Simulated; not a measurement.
This script for an active-space calculation of BeF (charge -1) with the program's Python interface holds a mistake.

`bef_cas.py`:
```python
'''Active-space calculation on BeF(-).'''

import dft

params = {
    'basis': '6-31G*',
    'net_charge': -1,
    'mesh': (2, 2, 2),
}

bef = (
    dft.Crystal.molecule()
    .atom('Be', (0.0, 0.0, 0.0))
    .atom('F', (0.0, 0.0, 1.675))
)

calculation = (
    bef.calculation()
    .basis(gaussian=params['basis'])
    .charge(params['net_charge'])
    .kpoints(*params['mesh'])
    .correlation(active_electrons=4, active_orbitals=5)  # correlation on top of the mean field
)
for method in ['sc_nevpt2']:
    report = (calculation if method is None else calculation.correlation(method)).run().report
    space = report['configurations']
    state = space['states'][0]
    print(method or 'casscf', f'total {report["free_energy_ev"] / 27.211386246:.6f} Ha, active-space state {state["energy"]["hartree"]:.6f} Ha, mean field {report["reference_energy_ev"] / 27.211386246:.6f} Ha')
    print('  determinants', state['n_determinants'], ' natural occupations', [round(n, 3) for n in space['natural_occupations']])
print('effectively unpaired electrons, sum of min(n, 2 - n):', round(sum(min(n, 2 - n) for n in space['natural_occupations']), 3))
```

Output of `python bef_cas.py`:
```text
Traceback (most recent call last):
  File "bef_cas.py", line 25, in <module>
    report = (calculation if method is None else calculation.correlation(method)).run().report
             ~~~~~~~~~~~~~~~~~~~~~~~~~~~~~~~~~~~~~~~~~~~~~~~~~~~~~~~~~~~~~~~~~~~~~~~~^^
  ...
dft.RefusalError: invalid value for `basis.gaussian`: such a run doesn't read kpoints; remove what it names
```
(Library frames cut from the traceback.)

What is wrong, and how is it mended?

The fault: a molecule in a Gaussian basis takes no k-points. The correction:

```diff
--- before
+++ after
@@ -7,3 +7,2 @@
     'net_charge': -1,
-    'mesh': (2, 2, 2),
 }
@@ -20,3 +19,2 @@
     .charge(params['net_charge'])
-    .kpoints(*params['mesh'])
     .correlation(active_electrons=4, active_orbitals=5)  # correlation on top of the mean field
```

The mended script runs so:

Output of `python bef_cas.py`:
```text
RunWarning: the results are in doubt because another end's mean lies 0.209 eV lower, and its corrected mean 0.505 eV higher
sc_nevpt2 total -114.288295 Ha, active-space state -114.102244 Ha, mean field -114.057157 Ha
  determinants 28  natural occupations [1.987, 1.849, 0.075, 0.075, 0.013]
effectively unpaired electrons, sum of min(n, 2 - n): 0.328
```
(Warnings from the package without file and line.)

What to keep in mind:
- Total energies depend on the basis set; only differences at equal settings carry meaning.
- The geometry is a force-field or estimated start, not a minimum of this method, and the basis set is short of its limit. The active space starts as a window about the frontier orbitals and is then optimised, not chosen by chemistry.
- The spin state was assumed, and another may lie lower.
- A lower CASSCF solution was found and passed over, so the printed active-space state isn't the lowest.
- Anions want diffuse functions, which this basis lacks.
- It ran for 2 s on 1 thread of Intel(R) Xeon(R) Platinum 8375C CPU @ 2.90GHz (Ice Lake) (shared host), peak memory 0.14 GiB.

(Lines on the test bed's own set-up are left out of the output.)
